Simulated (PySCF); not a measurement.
**C₅H₆Cl₂O₂: a tour of settings**

Aim: see how C₅H₆Cl₂O₂ (`O=C1C[C@@H](Cl)[C@@H](Cl)CO1`) answers to the choice of functional, basis, grid and SCF options.

The runs use PySCF 2.14.0, with density-fitted response routines of our own; the level of theory stands in each step. All values are computed, except where a source is named. Atoms count from 0, in the outputs and in this text.

**1. Starting geometry**

15 atoms, charge 0, multiplicity 1; geometry from: GFN2-xTB.

Bonds of the start (Å): O0–C1 1.20, C1–C2 1.52, C2–C3 1.52, C3–Cl4 1.79, C3–C5 1.52, C5–Cl6 1.79, C5–C7 1.52, C7–O8 1.41, O8–C1 1.34, C2–H9 1.09, C2–H10 1.09, C3–H11 1.09, C5–H12 1.09, C7–H13 1.10, C7–H14 1.09.

**2. Excited states and response: PBE0/def2-SVPD in chloroform**

What the job is given:

```
{"job": {"kind": "uv", "xc": "PBE0", "basis": "def2-SVPD", "solvent": "chloroform", "nstates": 1, "ntriplets": 0, "tda": true}, "charge": 0, "multiplicity": 1}
O     -1.097241    -2.152498     1.581666
C     -0.559800    -1.296600     0.940209
C     -1.354323    -0.226043     0.204040
C     -0.560914     0.484654    -0.874138
Cl    -1.456560     1.918058    -1.474759
C      0.796089     0.891562    -0.322990
Cl     0.607438     1.986372     1.083891
C      1.531052    -0.375455     0.098300
O      0.778980    -1.254568     0.909325
H     -2.255068    -0.689112    -0.200181
H     -1.670930     0.496140     0.962813
H     -0.412093    -0.160385    -1.745791
H      1.384870     1.437164    -1.062715
H      1.841001    -0.923330    -0.802284
H      2.423085    -0.127969     0.680701
```

Level: TDA PBE0/def2-SVPD, vertical, IEF-PCM chloroform (non-equilibrium linear response), core orbitals frozen in the response.

The run is started by

```
$ OMP_NUM_THREADS=1 python probes_run.py task.json out
```

The driver reads the jobs from task.json and runs them one after another.

The log of the run:

```text
coarse grid: 14576 points
cycle   1  E = -1263.5155398204  dE =  1.468e+00  |g| = 8.858e-01  |ddm| = 6.108e+00
cycle   2  E = -1263.1338159160  dE =  3.817e-01  |g| = 1.662e+00  |ddm| = 3.465e+00
cycle   3  E = -1263.6648178381  dE = -5.310e-01  |g| = 2.129e-01  |ddm| = 2.353e+00
cycle   4  E = -1263.6723812047  dE = -7.563e-03  |g| = 8.895e-02  |ddm| = 3.100e-01
cycle   5  E = -1263.6737363062  dE = -1.355e-03  |g| = 1.992e-02  |ddm| = 1.064e-01
cycle   6  E = -1263.6738255768  dE = -8.927e-05  |g| = 4.277e-03  |ddm| = 4.186e-02
cycle   7  E = -1263.6738293934  dE = -3.817e-06  |g| = 1.039e-03  |ddm| = 9.580e-03
final grid: 134184 points
cycle   8  E = -1263.8256132807  dE = -2.671e-05  |g| = 1.241e-02  |ddm| = 1.294e-01
cycle   9  E = -1263.8255599467  dE =  5.333e-05  |g| = 2.060e-02  |ddm| = 4.810e-02
cycle  10  E = -1263.8256437990  dE = -8.385e-05  |g| = 1.898e-03  |ddm| = 2.966e-02
cycle  11  E = -1263.8256444525  dE = -6.535e-07  |g| = 4.936e-04  |ddm| = 2.407e-03
cycle  12  E = -1263.8256444975  dE = -4.493e-08  |g| = 1.052e-04  |ddm| = 7.885e-04
cycle  13  E = -1263.8256444997  dE = -2.255e-09  |g| = 3.325e-05  |ddm| = 2.134e-04
cycle  14  E = -1263.8256445000  dE = -2.510e-10  |g| = 5.428e-06  |ddm| = 7.044e-05
converged SCF energy = -1263.8256445000

Static polarisability (au): isotropic 111.624, principal 99.613 112.135 123.124

Singlet excitations
state   eV       nm        f      main configurations
  1   5.8467    212.1   0.00100   H->L 0.75, H->L+1 0.16
```

Wall time 60 s (1 thread of Arm Neoverse N1, shared host); peak memory 1 GiB.

The orbitals next to the gap, with their largest atomic shares:

| orbital | eV | atoms |
| --- | --- | --- |
| HOMO−3 | -9.07 | Cl4 27 %, O8 20 %, O0 14 % |
| HOMO−2 | -8.91 | Cl6 37 %, Cl4 33 %, C5 8 % |
| HOMO−1 | -8.81 | Cl6 44 %, Cl4 22 %, O8 9 % |
| HOMO | -8.35 | O0 55 %, Cl4 13 %, C2 10 % |
| LUMO | -0.46 | C1 24 %, O0 17 %, Cl4 13 % |
| LUMO+1 | 0.06 | Cl6 26 %, Cl4 15 %, C1 13 % |
| LUMO+2 | 0.26 | Cl4 19 %, Cl6 18 %, C3 9 % |

Ground-state properties from the same run:

| property | computed |
| --- | --- |
| dipole moment (D) | 4.96 |
| polarisability (Å³) | 16.54 |
| HOMO–LUMO gap (eV) | 7.89 |
| −ε(HOMO) (eV) | 8.35 |

**3. Spin-spin couplings: KT2/pcSseg-1**

Settings changed since step 2:

```diff
@@ -1,2 +1,2 @@
-{"job": {"kind": "uv", "xc": "PBE0", "basis": "def2-SVPD", "solvent": "chloroform", "nstates": 1, "ntriplets": 0, "tda": true}, "charge": 0, "multiplicity": 1}
+{"job": {"kind": "j", "xc": "KT2", "basis": "pcSseg-1", "scf": {"damp": 2.0, "max_cycle": 62}}, "charge": 0, "multiplicity": 1}
 O     -1.097241    -2.152498     1.581666
```

Level: KT2/pcSseg-1 indirect spin-spin coupling, non-relativistic, gas phase.

The log of the run:

```text
damping 2.00 in the first 6 cycles
final grid: 134184 points
cycle   1  E = -1277.1168229261  dE =  1.408e+00  |g| = 1.093e+00  |ddm| = 3.672e+00
cycle   2  E = -1275.0630883571  dE =  2.054e+00  |g| = 3.569e+00  |ddm| = 1.568e+00
cycle   3  E = -1253.2808882799  dE =  2.178e+01  |g| = 9.982e+00  |ddm| = 8.710e+00
cycle   4  E = -979.9670429284  dE =  2.733e+02  |g| = 2.011e+01  |ddm| = 5.680e+01
cycle   5  E = -658.3584647195  dE =  3.216e+02  |g| = 1.755e+01  |ddm| = 1.187e+02
cycle   6  E = -830.4206741582  dE = -1.721e+02  |g| = 2.605e+01  |ddm| = 1.541e+02
cycle   7  E = -281.9685453569  dE =  5.485e+02  |g| = 3.678e+01  |ddm| = 4.584e+01
cycle   8  E = -1221.4438208504  dE = -9.395e+02  |g| = 1.254e+01  |ddm| = 4.939e+01
cycle   9  E = -1199.9992712629  dE =  2.144e+01  |g| = 1.458e+01  |ddm| = 3.918e+01
cycle  10  E = -1271.8345200898  dE = -7.184e+01  |g| = 3.962e+00  |ddm| = 2.041e+01
cycle  11  E = -1254.4255804952  dE =  1.741e+01  |g| = 7.691e+00  |ddm| = 2.190e+01
cycle  12  E = -1277.0764653561  dE = -2.265e+01  |g| = 1.035e+00  |ddm| = 2.130e+01
cycle  13  E = -1277.2083880964  dE = -1.319e-01  |g| = 7.222e-01  |ddm| = 2.104e+00
cycle  14  E = -1277.3335771917  dE = -1.252e-01  |g| = 1.950e-01  |ddm| = 8.721e-01
cycle  15  E = -1277.3376144940  dE = -4.037e-03  |g| = 1.552e-01  |ddm| = 3.240e-01
cycle  16  E = -1277.3415881319  dE = -3.974e-03  |g| = 6.913e-02  |ddm| = 1.639e-01
cycle  17  E = -1277.3425683361  dE = -9.802e-04  |g| = 1.485e-02  |ddm| = 7.105e-02
cycle  18  E = -1277.3426083093  dE = -3.997e-05  |g| = 5.211e-03  |ddm| = 2.148e-02
cycle  19  E = -1277.3426145191  dE = -6.210e-06  |g| = 1.287e-03  |ddm| = 7.113e-03
cycle  20  E = -1277.3426148527  dE = -3.337e-07  |g| = 4.656e-04  |ddm| = 1.807e-03
cycle  21  E = -1277.3426148968  dE = -4.410e-08  |g| = 1.247e-04  |ddm| = 5.401e-04
cycle  22  E = -1277.3426148993  dE = -2.486e-09  |g| = 6.040e-05  |ddm| = 1.527e-04
cycle  23  E = -1277.3426149002  dE = -8.504e-10  |g| = 1.227e-05  |ddm| = 7.969e-05
converged SCF energy = -1277.3426149002

Indirect spin-spin couplings (Hz)
  i      j    bonds     total        FC       PSO       DSO        SD
  0 O    9 H    3     -0.829    -1.160     0.342    -0.011         -
  0 O   10 H    3     -2.138    -2.249     0.047     0.063         -
  0 O   13 H    4     -0.510    -0.671    -0.030     0.192         -
  1 C    9 H    2     -4.338    -4.277    -0.339     0.278         -
  1 C   10 H    2     -5.875    -6.077    -0.211     0.414         -
  1 C   11 H    3      0.355     0.256    -0.144     0.243         -
  1 C   12 H    4     -0.225    -0.152     0.198    -0.271         -
  1 C   13 H    3      0.509     0.568     0.071    -0.130         -
  1 C   14 H    3      5.927     5.991     0.323    -0.387         -
  2 C    9 H    1    153.582   151.794     0.652     1.136         -
  2 C   10 H    1    150.953   149.055     0.647     1.251         -
  2 C   11 H    2     -0.934    -0.922    -0.139     0.128         -
  2 C   12 H    3      3.982     4.029     0.293    -0.340         -
  2 C   13 H    4     -0.197    -0.192     0.101    -0.107         -
  3 C    9 H    2     -2.359    -2.333    -0.179     0.152         -
  3 C   10 H    2     -5.797    -5.893    -0.157     0.253         -
  3 C   11 H    1    163.726   162.439    -0.103     1.390         -
  3 C   12 H    2     -3.567    -3.544    -0.223     0.199         -
  3 C   13 H    3      0.682     0.539    -0.086     0.229         -
  3 C   14 H    3      9.779     9.753     0.325    -0.299         -
  5 C    9 H    3      5.923     5.936     0.280    -0.293         -
  5 C   10 H    3      2.175     2.076    -0.103     0.203         -
  5 C   11 H    2      6.405     6.279    -0.126     0.252         -
  5 C   12 H    1    169.050   167.872    -0.188     1.366         -
  5 C   13 H    2      6.767     6.695    -0.106     0.179         -
  5 C   14 H    2     -3.446    -3.427    -0.174     0.155         -
  7 C    9 H    4      0.388     0.432     0.250    -0.294         -
  7 C   10 H    4     -0.171    -0.156     0.112    -0.127         -
  7 C   11 H    3      1.062     1.008    -0.222     0.276         -
  7 C   12 H    2      2.633     2.625    -0.134     0.142         -
  7 C   13 H    1    155.896   154.665     0.086     1.145         -
  7 C   14 H    1    165.887   164.822    -0.081     1.146         -
  8 O    9 H    3      0.216     0.118    -0.103     0.201         -
  8 O   10 H    3      0.038     0.085    -0.113     0.067         -
  8 O   12 H    3     -1.813    -1.995    -0.015     0.196         -
  8 O   13 H    2     -4.601    -4.154    -0.436    -0.011         -
  8 O   14 H    2     -9.859    -9.355    -0.450    -0.054         -
  9 H   10 H    2    -17.296   -17.721     1.645    -1.220         -
  9 H   11 H    3      3.848     3.547    -0.233     0.533         -
  9 H   12 H    4      0.698     0.926     1.472    -1.700         -
  9 H   14 H    5     -0.334    -0.073     1.521    -1.782         -
 10 H   11 H    3     11.207    11.367     2.036    -2.196         -
 10 H   12 H    4     -0.934    -0.673     1.220    -1.481         -
 10 H   14 H    5     -0.229    -0.024     0.887    -1.092         -
 11 H   12 H    3      1.451     1.038    -0.020     0.433         -
 11 H   13 H    4      0.286    -0.205    -1.462     1.952         -
 11 H   14 H    4     -0.196    -0.105     1.274    -1.365         -
 12 H   13 H    3      1.147     0.785    -0.224     0.587         -
 12 H   14 H    3      0.885     0.651     0.278    -0.043         -
 13 H   14 H    2    -13.351   -13.439     1.778    -1.690         -
```

Wall time 92 s (1 thread of Arm Neoverse N1, shared host); peak memory 0.73 GiB.

Despite a damping factor outside the range 0 to 1, the SCF converged in 23 cycles.

The basis is not made for couplings: without tight functions at the nuclei these values are rough.

A choice of the couplings up to four bonds, sorted by the number of bonds; isotopes 13C, 1H, 17O:

| pair | bonds | J (Hz) | Fermi contact (Hz) | dihedral (°) |
| --- | --- | --- | --- | --- |
| C5–H12 | 1 | 169.1 | 167.9 | – |
| C7–H14 | 1 | 165.9 | 164.8 | – |
| C3–H11 | 1 | 163.7 | 162.4 | – |
| C7–H13 | 1 | 155.9 | 154.7 | – |
| C2–H9 | 1 | 153.6 | 151.8 | – |
| C2–H10 | 1 | 151.0 | 149.1 | – |
| H9–H10 | 2 | -17.3 | -17.7 | – |
| H13–H14 | 2 | -13.4 | -13.4 | – |
| O8–H14 | 2 | -9.9 | -9.4 | – |
| C5–H13 | 2 | 6.8 | 6.7 | – |
| C5–H11 | 2 | 6.4 | 6.3 | – |
| C1–H10 | 2 | -5.9 | -6.1 | – |
| C3–H10 | 2 | -5.8 | -5.9 | – |
| O8–H13 | 2 | -4.6 | -4.2 | – |
| C1–H9 | 2 | -4.3 | -4.3 | – |
| H10–H11 | 3 | 11.2 | 11.4 | -168 |
| C3–H14 | 3 | 9.8 | 9.8 | -169 |
| C1–H14 | 3 | 5.9 | 6.0 | 146 |
| C5–H9 | 3 | 5.9 | 5.9 | -170 |
| C2–H12 | 3 | 4.0 | 4.0 | -178 |
| H9–H11 | 3 | 3.8 | 3.5 | -49 |
| C5–H10 | 3 | 2.2 | 2.1 | 71 |
| O0–H10 | 3 | -2.1 | -2.2 | 77 |
| O8–H12 | 3 | -1.8 | -2.0 | -171 |

The spin-dipole term was not solved, so all couplings lack that part.

The response was solved for the nuclei of H alone, so couplings that need other nuclei can be missing.

Quadrupole couplings from the field gradients of the same density:

| atom | isotope | eQq/h (MHz) | η |
| --- | --- | --- | --- |
| Cl6 | 35Cl | -75.0 | 0.03 |
| Cl4 | 35Cl | -74.6 | 0.03 |
| O8 | 17O | -11.1 | 0.36 |
| O0 | 17O | 9.706 | 0.18 |

**4. TDDFT and polarisability: X3LYP/cc-pVDZ**

Settings changed since step 3:

```diff
@@ -1,2 +1,2 @@
-{"job": {"kind": "j", "xc": "KT2", "basis": "pcSseg-1", "scf": {"damp": 2.0, "max_cycle": 62}}, "charge": 0, "multiplicity": 1}
+{"job": {"kind": "uv", "xc": "X3LYP", "basis": "cc-pVDZ", "nstates": 6, "ntriplets": 2, "tda": false}, "charge": 0, "multiplicity": 1}
 O     -1.097241    -2.152498     1.581666
```

Level: TDDFT X3LYP/cc-pVDZ, vertical, gas phase, core orbitals frozen in the response.

The log of the run:

```text
coarse grid: 14576 points
cycle   1  E = -1264.5740016086  dE =  1.599e+00  |g| = 1.004e+00  |ddm| = 7.288e+00
cycle   2  E = -1263.9022575428  dE =  6.717e-01  |g| = 2.080e+00  |ddm| = 3.889e+00
cycle   3  E = -1264.7565624520  dE = -8.543e-01  |g| = 3.270e-01  |ddm| = 2.750e+00
cycle   4  E = -1264.7753773353  dE = -1.881e-02  |g| = 1.302e-01  |ddm| = 5.454e-01
cycle   5  E = -1264.7782099366  dE = -2.833e-03  |g| = 3.295e-02  |ddm| = 1.790e-01
cycle   6  E = -1264.7784597308  dE = -2.498e-04  |g| = 7.885e-03  |ddm| = 6.558e-02
cycle   7  E = -1264.7784723034  dE = -1.257e-05  |g| = 2.435e-03  |ddm| = 1.413e-02
cycle   8  E = -1264.7784736148  dE = -1.311e-06  |g| = 8.741e-04  |ddm| = 5.070e-03
final grid: 134184 points
cycle   9  E = -1264.8042789090  dE = -2.362e-05  |g| = 5.402e-03  |ddm| = 4.431e-02
cycle  10  E = -1264.8042673167  dE =  1.159e-05  |g| = 9.015e-03  |ddm| = 2.147e-02
cycle  11  E = -1264.8042855082  dE = -1.819e-05  |g| = 1.562e-03  |ddm| = 1.327e-02
cycle  12  E = -1264.8042859714  dE = -4.632e-07  |g| = 3.355e-04  |ddm| = 2.245e-03
cycle  13  E = -1264.8042859919  dE = -2.056e-08  |g| = 1.200e-04  |ddm| = 5.676e-04
cycle  14  E = -1264.8042859949  dE = -2.939e-09  |g| = 2.935e-05  |ddm| = 1.985e-04
cycle  15  E = -1264.8042859951  dE = -1.935e-10  |g| = 6.549e-06  |ddm| = 5.400e-05
converged SCF energy = -1264.8042859951

Static polarisability (au): isotropic 73.879, principal 65.254 73.789 82.593

Singlet excitations
state   eV       nm        f      main configurations
  1   5.5963    221.5   0.00134   H->L 0.65, H->L+1 0.26
  2   6.7763    183.0   0.01645   H->L+1 0.53, H->L 0.30
  3   7.0404    176.1   0.00449   H-2->L 0.53, H-1->L 0.28
  4   7.1217    174.1   0.00410   H-3->L 0.42, H-1->L 0.25, H-2->L 0.16
  5   7.1913    172.4   0.00172   H->L+2 0.68, H->L+1 0.14, H-1->L 0.12
  6   7.3098    169.6   0.00041   H-4->L 0.68, H-4->L+1 0.09

Triplet excitations (Tamm-Dancoff, eV): 5.0713 5.7593
```

It took 49 s on 1 thread of Arm Neoverse N1, shared host; peak memory 0.77 GiB.

This run: HOMO -7.60 eV, LUMO -0.27 eV; lowest singlet 5.60 eV.

**5. Ultraviolet spectrum: BLYP/IGLO-II**

Settings changed since step 4:

```diff
@@ -1,2 +1,2 @@
-{"job": {"kind": "uv", "xc": "X3LYP", "basis": "cc-pVDZ", "nstates": 6, "ntriplets": 2, "tda": false}, "charge": 0, "multiplicity": 1}
+{"job": {"kind": "uv", "xc": "BLYP", "basis": "IGLO-II", "nstates": 3, "ntriplets": 0, "tda": true, "scf": {"guess": "random", "max_cycle": 96}}, "charge": 0, "multiplicity": 1}
 O     -1.097241    -2.152498     1.581666
```

With the program's defaults for keys left out, this is: TDA BLYP/IGLO-II, vertical, gas phase, core orbitals frozen in the response.

The log of the run:

```text
start from random orthonormal orbitals
final grid: 134184 points
cycle   1  E = -997.5467663055  dE = -1.231e+03  |g| = 4.596e+01  |ddm| = 3.998e+02
cycle   2  E = -669.2889031788  dE =  3.283e+02  |g| = 3.217e+01  |ddm| = 4.994e+01
cycle   3  E = -997.9126520234  dE = -3.286e+02  |g| = 3.438e+01  |ddm| = 5.109e+01
cycle   4  E = -1161.2393175300  dE = -1.633e+02  |g| = 2.101e+01  |ddm| = 2.740e+01
cycle   5  E = -1126.2117361355  dE =  3.503e+01  |g| = 2.054e+01  |ddm| = 3.368e+01
cycle   6  E = -1144.7167864811  dE = -1.851e+01  |g| = 1.785e+01  |ddm| = 3.341e+01
cycle   7  E = -1248.4603850000  dE = -1.037e+02  |g| = 6.755e+00  |ddm| = 2.878e+01
cycle   8  E = -1207.3774940205  dE =  4.108e+01  |g| = 1.309e+01  |ddm| = 3.844e+01
cycle   9  E = -1261.3745916063  dE = -5.400e+01  |g| = 3.068e+00  |ddm| = 2.954e+01
cycle  10  E = -1249.6609006605  dE =  1.171e+01  |g| = 5.431e+00  |ddm| = 1.961e+01
cycle  11  E = -1264.2063819198  dE = -1.455e+01  |g| = 1.756e+00  |ddm| = 1.948e+01
cycle  12  E = -1264.6843362986  dE = -4.780e-01  |g| = 1.066e+00  |ddm| = 2.275e+00
cycle  13  E = -1264.9010552348  dE = -2.167e-01  |g| = 2.544e-01  |ddm| = 8.809e-01
cycle  14  E = -1264.9050520863  dE = -3.997e-03  |g| = 2.080e-01  |ddm| = 3.620e-01
cycle  15  E = -1264.9130536218  dE = -8.002e-03  |g| = 5.658e-02  |ddm| = 1.748e-01
cycle  16  E = -1264.9134281150  dE = -3.745e-04  |g| = 4.558e-02  |ddm| = 6.952e-02
cycle  17  E = -1264.9138146177  dE = -3.865e-04  |g| = 1.180e-02  |ddm| = 3.147e-02
cycle  18  E = -1264.9138407420  dE = -2.612e-05  |g| = 4.643e-03  |ddm| = 1.536e-02
cycle  19  E = -1264.9138449195  dE = -4.177e-06  |g| = 1.036e-03  |ddm| = 4.003e-03
cycle  20  E = -1264.9138450610  dE = -1.416e-07  |g| = 6.453e-04  |ddm| = 1.320e-03
cycle  21  E = -1264.9138451469  dE = -8.581e-08  |g| = 2.263e-04  |ddm| = 6.748e-04
cycle  22  E = -1264.9138451579  dE = -1.105e-08  |g| = 5.261e-05  |ddm| = 2.277e-04
cycle  23  E = -1264.9138451583  dE = -3.870e-10  |g| = 3.568e-05  |ddm| = 9.476e-05
cycle  24  E = -1264.9138451586  dE = -3.031e-10  |g| = 5.735e-06  |ddm| = 3.950e-05
converged SCF energy = -1264.9138451586

Static polarisability (au): isotropic 81.521, principal 70.946 82.752 90.864

Singlet excitations
state   eV       nm        f      main configurations
  1   5.1793    239.4   0.00891   H->L 0.98
  2   5.6332    220.1   0.00507   H->L+1 0.94
  3   5.9035    210.0   0.00758   H->L+2 0.90
```

Wall time 1.9 min (1 thread of Arm Neoverse N1, shared host); peak memory 0.87 GiB.

Despite a poor start guess, the SCF converged in 24 cycles.

This run: HOMO -6.29 eV, LUMO -1.25 eV; lowest singlet 5.18 eV.

(Continued in part 2 of 2.)
